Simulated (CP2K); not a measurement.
# C2H3FO2Si (SMILES O[Si]1(F)C=CO1), run twice

Aim: a single-point energy of C2H3FO2Si at PDG.

Program for the calculation: CP2K 2026.2.

5 further runs of the same task are left out: 5 set aside as unsound or not needed.

## 1. The structure to begin with

C2H3FO2Si: 9 atoms, total charge 0, spin state singlet. SMILES: `O[Si]1(F)C=CO1`. The coordinates come from a GFN2-xTB relaxation. This is one conformer, not always the lowest.

Bond lengths: O1–Si2 1.606 Å, Si2–F3 1.595 Å, Si2–C4 1.884 Å, C4–C5 1.333 Å, Si2–O6 1.694 Å, C5–O6 1.387 Å, O1–H7 0.954 Å, C4–H8 1.070 Å, C5–H9 1.074 Å. Some angles: O1–Si2–F3 103.7°, O1–Si2–C4 128.7°, O1–Si2–O6 115.7°, F3–Si2–C4 118.5°, F3–Si2–O6 111.9°, C4–Si2–O6 75.4°, Si2–C4–C5 85.5°, C4–C5–O6 107.4°, Si2–O6–C5 91.7°, Si2–O1–H7 121.5°.

## 2. First attempt

The input, qs.inp:

```
&FORCE_EVAL
   METHOD Quickstep
   &DFT
      &QS
         METHOD PDG
         EPS_DEFAULT 1.0E-10
         &SE
            &COULOMB
               CUTOFF [angstrom] 50
               RC_RANGE [angstrom] 0
            &END COULOMB
            &EXCHANGE
               CUTOFF [angstrom] 50
               RC_RANGE [angstrom] 0
            &END EXCHANGE
         &END SE
      &END QS
      # cluster boundary conditions
      &POISSON
         PERIODIC NONE
         POISSON_SOLVER ANALYTIC
      &END POISSON
      # SCF settings
      &SCF
         SCF_GUESS ATOMIC
         EPS_SCF 1.0E-06
         MAX_SCF 2
         ADDED_MOS 2
         IGNORE_CONVERGENCE_FAILURE T
         &DIAGONALIZATION
            ALGORITHM STANDARD
         &END DIAGONALIZATION
         &MIXING
            METHOD DIRECT_P_MIXING
            ALPHA 0.4
         &END MIXING
      &END SCF
      &PRINT
         &MOMENTS
            PERIODIC F
            REFERENCE COM
            MAX_MOMENT 1
         &END MOMENTS
         &MO ON
            ENERGIES T
            OCCUPATION_NUMBERS T
            NDIGITS 6
            &EACH
               QS_SCF 0
            &END EACH
            ADD_LAST NUMERIC
         &END MO
         &HIRSHFELD OFF
         &END HIRSHFELD
      &END PRINT
   &END DFT
   &SUBSYS
      &CELL
         ABC 16 14.8 15.3
         PERIODIC NONE
      &END CELL
      &COORD
         O      1.534300    -0.538330    -1.427460
         Si     0.827620    -0.206040    -0.024260
         F      2.015300    -0.321500     1.034080
         C     -0.922070    -0.618200     0.540240
         C     -1.131080     0.697840     0.506770
         O      0.043200     1.292390     0.067900
         H      1.164650    -0.240840    -2.255490
         H     -1.574730    -1.413610     0.832360
         H     -1.957180     1.348280     0.725860
      &END COORD
      &TOPOLOGY
         &CENTER_COORDINATES
         &END CENTER_COORDINATES
      &END TOPOLOGY
   &END SUBSYS
&END FORCE_EVAL

&GLOBAL
   PROJECT_NAME qs
   RUN_TYPE ENERGY
   PRINT_LEVEL MEDIUM
&END GLOBAL
```

Run with:

```console
$ OMP_NUM_THREADS=1 cp2k.psmp qs.inp > qs.out
```

The program printed:

```text
CP2K| version string:                                       CP2K version 2026.2
 CP2K| Input file name                                                    qs.inp

 GLOBAL| Basis set file name                                           BASIS_SET
 GLOBAL| Potential file name                                           POTENTIAL
 GLOBAL| Coordinate file name                                      __STD_INPUT__
 GLOBAL| Method name                                                        CP2K
 GLOBAL| Project name                                                         qs
 GLOBAL| Run type                                                         ENERGY
 GLOBAL| FFT library                                                       FFTW3
 GLOBAL| Diagonalization library                                       ScaLAPACK
 GLOBAL| Global print level                                               MEDIUM
 GLOBAL| Total number of message passing processes                             1
 GLOBAL| Number of threads for this process                                    1
 GLOBAL| CPU model name                                                  UNKNOWN

[... 168 lines left out ...]
  Step     Update method      Time    Convergence         Total energy    Change
[... 11 lines left out ...]
  Total energy [eV]:                                        -1270.12752737379333
[... 2 lines left out ...]
  Heat of formation [kcal/mol]:                              2814.49855034487337
[... 1 line left out ...]
 *** WARNING in qs_scf.F:700 :: SCF run NOT converged ***
[... 23 lines left out ...]
 SE_DIPOLE| Dipole type                                             non-periodic
 SE_DIPOLE| Moment [a.u.]           1.16978693       0.19545134       0.81193074
 SE_DIPOLE| Moment [Debye]          2.97330151       0.49678770       2.06372190
 SE_DIPOLE| Derivative [a.u.]       0.00000000       0.00000000       0.00000000
[... 34 lines left out ...]
 -------------------------------------------------------------------------------
```

It took 0.2 s on 1 thread of Arm Neoverse V2, shared host.

## 3. Reading the log

The run stopped without converging.

What is wrong: few scf steps. Among its listed settings the sound run differs in this, and the input shows the rest: iteration cap 150 in place of 2.

## 4. Second attempt

The input, gas.inp:

```
&GLOBAL
  PROJECT_NAME gas
  RUN_TYPE ENERGY
  PRINT_LEVEL MEDIUM
&END GLOBAL

&FORCE_EVAL
  METHOD Quickstep
  &DFT
    CHARGE 0
    MULTIPLICITY 1
    &QS
      METHOD PDG
      EPS_DEFAULT 1.0E-10
      &SE
        &COULOMB
          CUTOFF [angstrom] 50
          RC_RANGE [angstrom] 0
        &END COULOMB
        &EXCHANGE
          CUTOFF [angstrom] 50
          RC_RANGE [angstrom] 0
        &END EXCHANGE
      &END SE
    &END QS
    &POISSON
      PERIODIC NONE
      POISSON_SOLVER ANALYTIC
    &END POISSON
    ! self-consistent field
    &SCF
      SCF_GUESS ATOMIC
      EPS_SCF 1.0E-06
      MAX_SCF 150
      ADDED_MOS 2
      &DIAGONALIZATION
        ALGORITHM STANDARD
      &END DIAGONALIZATION
      &MIXING
        METHOD DIRECT_P_MIXING
        ALPHA 0.4
      &END MIXING
    &END SCF
    &PRINT
      &MOMENTS
        PERIODIC F
        REFERENCE COM
        MAX_MOMENT 1
      &END MOMENTS
      &MO ON
        ENERGIES T
        OCCUPATION_NUMBERS T
        NDIGITS 6
        &EACH
          QS_SCF 0
        &END EACH
        ADD_LAST NUMERIC
      &END MO
      &HIRSHFELD OFF
      &END HIRSHFELD
    &END PRINT
  &END DFT
  ! structure
  &SUBSYS
    &CELL
      ABC [angstrom] 16 14.8 15.3
      PERIODIC NONE
    &END CELL
    &COORD
      O      1.534300    -0.538330    -1.427460
      Si     0.827620    -0.206040    -0.024260
      F      2.015300    -0.321500     1.034080
      C     -0.922070    -0.618200     0.540240
      C     -1.131080     0.697840     0.506770
      O      0.043200     1.292390     0.067900
      H      1.164650    -0.240840    -2.255490
      H     -1.574730    -1.413610     0.832360
      H     -1.957180     1.348280     0.725860
    &END COORD
    &TOPOLOGY
      &CENTER_COORDINATES
      &END CENTER_COORDINATES
    &END TOPOLOGY
  &END SUBSYS
&END FORCE_EVAL
```

Run with:

```console
$ OMP_NUM_THREADS=1 cp2k.psmp -i gas.inp -o gas.out
```

The program printed:

```text
CP2K| version string:                                       CP2K version 2026.2
[...]
 GLOBAL| Method name                                                        CP2K
[...]
 GLOBAL| Run type                                                         ENERGY
[...]
                             - Atoms:                                          9
[...]
                             - Spherical basis functions:                     27
[...]
 Number of electrons:                                                         34
[...]
     1 P_Mix/Diag. 0.40E+00    0.0     0.85870938       -44.2664235255 -4.43E+01
[...]
    16 DIIS/Diag.  0.16E-06    0.0     0.00000041       -51.3814751489 -4.72E-11
  *** SCF run converged in    16 steps ***
  Core-core repulsion energy [eV]:                           2615.02455655770746
  Core Hamiltonian energy [eV]:                             -2328.21087870040037
  Two-electron integral energy [eV]:                        -3369.94944250193976
  Electronic energy [eV]:                                   -4013.18559995137048
  Total energy [eV]:                                        -1398.16104339366257
  Atomic reference energy [eV]:                              1392.17572622271496
  Heat of formation [kcal/mol]:                              -138.02470384539640
[...]
 SE_DIPOLE| Moment [Debye]          1.42770712       0.34336703       1.33381894
 SE_DIPOLE| Derivative [a.u.]       0.00000000       0.00000000       0.00000000
 ENERGY| Total FORCE_EVAL ( QS ) energy [hartree]            -51.381475148930747
[...]
```

Wall time 0.2 s (1 thread of Arm Neoverse V2, shared host).

## 5. Summary of results

At PDG:

| quantity | value |
| --- | --- |
| total energy | -51.38148 Eh |
| dipole moment (of the density that the program reports) | 1.98 D |
| HOMO energy (Hartree–Fock orbitals) | -9.09 eV |
| LUMO energy (Hartree–Fock orbitals) | 0.88 eV |
| HOMO–LUMO gap (Hartree–Fock orbitals) | 9.97 eV |
| heat of formation | -138.0 kcal/mol |
